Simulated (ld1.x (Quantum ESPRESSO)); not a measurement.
# Ni: generating and testing a PAW potential

Task: generate the file, and judge it by its errors in other configurations, its logarithmic derivatives, its ghosts and its cutoff.

Method: ld1.x (Quantum ESPRESSO) 7.5, LDA (PW92), scalar-relativistic.

### 1 The design

The settings as typed:

| Quantity | Value |
| --- | --- |
| element | nickel (Ni, Z = 28) |
| type | PAW |
| frozen core | [Ne] |
| valence charge | 18 |
| reference configuration | 3s2 3p6 3d7 4s0 4p0 (charge +3) |
| partial waves | 3s (bound): rcut 0.95, rcutus 1.15 bohr; 4s (bound, empty): rcut 0.95, rcutus 1.15 bohr; 3p (bound): rcut 1.05, rcutus 1.25 bohr; 4p (bound, empty): rcut 1.05, rcutus 1.25 bohr; 3d (bound): rcut 0.95, rcutus 1.15 bohr; 3d channel at 0.65 Ry: rcut 0.95, rcutus 1.15 bohr |
| local potential | all-electron potential smoothed inside 1.00 bohr (lloc = -1) |
| core correction | Bessel-smoothed model core inside 0.85 bohr |
| augmentation charge | PSQ, inside the norm-conserving radii |

The nodes and maxima of the atom's own shells, from an earlier all-electron run, set the scale for the radii.

All-electron outer shells of the reference configuration (LDA (PW92), scalar-relativistic, ld1.x):

```
shell  level (eV)  outermost node (bohr)  outermost maximum (bohr)
   2p     -884.61                      –                      0.16
   3s     -150.08                   0.30                      0.64
   3p     -110.64                   0.27                      0.64
   3d      -47.39                      –                      0.62
   4s      -33.55                   0.90                      1.88
   4p      -25.39                   0.96                      2.13
   4f       -8.35                      –                      4.51
```

### 2 The generation run

File Ni.in:

```
 &input
   title='Ni', zed=28., rel=1, dft='PW', iswitch=3,
   config='[Ar] 3d7 4s0 4p0',
   nld=3, rlderiv=1.35, eminld=-13.0, emaxld=5.0, deld=0.04
 /
 &inputp
   pseudotype=3, lpaw=.true., tm=.true., lloc=-1, rcloc=1.00,
   nlcc=.true., new_core_ps=.true., rcore=0.85,
   which_augfun='PSQ', rmatch_augfun_nc=.true.,
   file_pseudopw='Ni.UPF', file_wfcaegen='ae.wfc', file_wfcncgen='nc.wfc', file_beta='beta', file_chi='chi', file_wfcusgen='us.wfc'
 /
6
3S  1  0   2.00   0.00  0.95  1.15  0.0
4S  2  0   0.00   0.00  0.95  1.15  0.0
3P  2  1   6.00   0.00  1.05  1.25  0.0
4P  3  1   0.00   0.00  1.05  1.25  0.0
3D  3  2   7.00   0.00  0.95  1.15  0.0
3D  3  2   0.00   0.65  0.95  1.15  0.0
 &test
   configts(1)='3s2 3p6 3d7 4s0 4p0'
 /
```

Started as:

```console
$ ld1.x < Ni.in > Ni.out
```

What the program wrote to Ni.out (without the banner and most projector matrices):

```text
     Program LD1 v.7.5
     --------------------------- All-electron run ----------------------------

     Ni
     scalar relativistic calculation

     atomic number is 28.00
     dft =PW   lsd =0 sic =0 latt =0  beta=0.20 tr2=1.0E-14
     Exchange-correlation= PW
                           (   1   4   0   0   0   0   0)
     mesh =1195 r(mesh) =  98.77016 a.u. xmin = -7.00 dx = 0.01250
     1 Ry =  13.60569312 eV, c = 137.03599908

     n l     nl                  e(Ry)          e(Ha)          e(eV)
     1 0     1S 1( 2.00)      -605.2997      -302.6499     -8235.5223
     2 0     2S 1( 2.00)       -74.9906       -37.4953     -1020.2988
     2 1     2P 1( 6.00)       -65.0177       -32.5089      -884.6113
     3 0     3S 1( 2.00)       -11.0306        -5.5153      -150.0788
     3 1     3P 1( 6.00)        -8.1318        -4.0659      -110.6382
     3 2     3D 1( 7.00)        -3.4832        -1.7416       -47.3908
     4 0     4S 1( 0.00)        -2.4659        -1.2329       -33.5497
     4 1     4P 1( 0.00)        -1.8661        -0.9331       -25.3900

     final scf error:  9.8E-15 reached in  26 iterations

     Etot =   -3031.338647 Ry,   -1515.669324 Ha,  -41243.463385 eV

     Ekin =    3072.312015 Ry,    1536.156007 Ha,   41800.934453 eV
     Encl =   -7208.500892 Ry,   -3604.250446 Ha,  -98076.651014 eV
     Eh   =    1224.080441 Ry,     612.040220 Ha,   16654.462835 eV
     Exc  =    -119.230211 Ry,     -59.615105 Ha,   -1622.209659 eV

     normalization and overlap integrals

     s(1S/1S) =  1.000000  <r> =   0.0542  <r2> =    0.0039  r(max) =   0.0353
     s(2S/2S) =  1.000000  <r> =   0.2454  <r2> =    0.0711  r(max) =   0.2055
     s(2P/2P) =  1.000000  <r> =   0.2155  <r2> =    0.0570  r(max) =   0.1641
     s(3S/3S) =  1.000000  <r> =   0.7369  <r2> =    0.6266  r(max) =   0.6410
     s(3P/3P) =  1.000000  <r> =   0.7701  <r2> =    0.6983  r(max) =   0.6410
     s(3D/3D) =  1.000000  <r> =   0.8954  <r2> =    1.0169  r(max) =   0.6174
     s(4S/4S) =  1.000000  <r> =   2.1041  <r2> =    4.9986  r(max) =   1.8782
     s(4P/4P) =  1.000000  <r> =   2.4206  <r2> =    6.6473  r(max) =   2.1282

     ------------------------ End of All-electron run ------------------------

     --------------------- Generating PAW atomic setup --------------------

      Generating local potential from pseudized AE potential:
      Matching radius rcloc =   1.0000

      Local pseudo, rcloc= 0.993 Estimated cut-off energy=    23.96 Ry

      Computing core charge for nlcc:

       r > 0.85 : true rho core
      Core charge pseudized with two Bessel functions
      Integrated core pseudo-charge :   0.12
      Wfc-us  3S rcutus= 1.153  Estimated cut-off energy=    40.15 Ry
      Wfc-us  4S rcutus= 1.153  Estimated cut-off energy=    81.54 Ry
      Wfc-us  3P rcutus= 1.243  Estimated cut-off energy=    54.39 Ry
      Wfc-us  4P rcutus= 1.243  Estimated cut-off energy=   102.40 Ry
      Wfc-us  3D rcutus= 1.153  Estimated cut-off energy=    86.98 Ry
      Wfc-us  3D rcutus= 1.153  Estimated cut-off energy=   148.42 Ry

     Required augmentation: PSQ   radius:    1.250000

     Q pseudized with Bessel functions
     Expected ecutrho=     466.1333 due to l1=  2   l2=  2

     Estimated PAW energy = -418.847292 Ryd

     The PAW screened D coefficients
    12.30310     6.85382     0.00000     0.00000     0.00000     0.00000
     6.85382     3.27129     0.00000     0.00000     0.00000     0.00000
     0.00000     0.00000    -2.18298     1.16660     0.00000     0.00000
     0.00000     0.00000     1.16660     0.34511     0.00000     0.00000
     0.00000     0.00000     0.00000     0.00000    -2.95531    -1.76219
     0.00000     0.00000     0.00000     0.00000    -1.76219    -2.29564

     The PAW descreened D coefficients (US)
     1.42029     1.16360     0.00000     0.00000     0.00000     0.00000
     1.16360    -1.25633     0.00000     0.00000     0.00000     0.00000
     0.00000     0.00000     2.97144    -0.67529     0.00000     0.00000
     0.00000     0.00000    -0.67529    -3.61111     0.00000     0.00000
     0.00000     0.00000     0.00000     0.00000     5.04038     3.38356
     0.00000     0.00000     0.00000     0.00000     3.38356    -0.12130

     ------------------- End of pseudopotential generation -------------------

     [... the all-electron block is printed once more ...]


     Computing logarithmic derivative in   1.34860
     Computing logarithmic derivative in   1.34860
     Computing the partial wave expansion
     R is outside the sphere for l=    0 j= 0.00
     R is outside the sphere for l=    0 j= 0.00
     R is outside the sphere for l=    1 j= 0.00
     R is outside the sphere for l=    1 j= 0.00
     R is outside the sphere for l=    2 j= 0.00
     R is outside the sphere for l=    2 j= 0.00

     ---------------------- Testing the pseudopotential ----------------------

     Ni
     scalar relativistic calculation

     atomic number is 28.00   valence charge is 18.00
     dft = SLA  PW   NOGX NOGC   lsd =0 sic =0 latt =0  beta=0.20 tr2=1.0E-14
     mesh =1195 r(mesh) =  98.77016 xmin = -7.00 dx = 0.01250

     n l     nl             e AE (Ry)        e PS (Ry)    De AE-PS (Ry)
     1 0     3S   1( 2.00)      -11.03059      -11.03060        0.00001
     2 1     3P   1( 6.00)       -8.13176       -8.13177        0.00001
     3 2     3D   1( 7.00)       -3.48316       -3.48319        0.00002
     2 0     4S   1( 0.00)       -2.46586       -2.46584       -0.00001
     3 1     4P   1( 0.00)       -1.86613       -1.86612       -0.00002

     eps = 2.1E-17  iter =  6

     Etot =   -3031.338647 Ry,   -1515.669324 Ha,  -41243.463385 eV
     Etotps =  -418.847345 Ry,    -209.423673 Ha,   -5698.708446 eV

     Ekin =     376.814034 Ry,     188.407017 Ha,    5126.816112 eV
     Encl =    -926.063019 Ry,    -463.031510 Ha,  -12599.729254 eV
     Ehrt =     249.631820 Ry,     124.815910 Ha,    3396.413943 eV
     Ecxc =    -119.230181 Ry,     -59.615090 Ha,   -1622.209247 eV
     (Ecc =      -0.102824 Ry,      -0.051412 Ha,      -1.398995 eV)

     ---------------------- End of pseudopotential test ----------------------
```

Wall time 2.5 s (1 thread of Neoverse-V1, shared host). (Generation and the later configuration tests together.)

All-electron and pseudo partial waves u(r) = r·R(r), from the program's wave files:

```tsv
r (bohr)	4s AE	4s PS
0.062	-0.0366	-0.1720
0.125	0.2001	-0.3348
0.188	0.2312	-0.4747
0.250	0.1127	-0.5815
0.312	-0.0561	-0.6521
0.375	-0.2135	-0.6847
0.438	-0.3258	-0.6786
0.500	-0.3844	-0.6387
0.562	-0.3951	-0.5710
0.625	-0.3659	-0.4808
0.688	-0.3064	-0.3765
0.750	-0.2277	-0.2668
0.812	-0.1367	-0.1555
0.875	-0.0378	-0.0448
0.938	0.0627	0.0612
1.000	0.1596	0.1598
1.062	0.2521	0.2523
1.125	0.3399	0.3399
1.188	0.4202	0.4202
1.250	0.4914	0.4914
1.312	0.5543	0.5543
1.375	0.6100	0.6100
1.438	0.6573	0.6573
1.500	0.6961	0.6961
1.562	0.7274	0.7274
1.625	0.7523	0.7523
```

(Continued in part 2 of 2.)
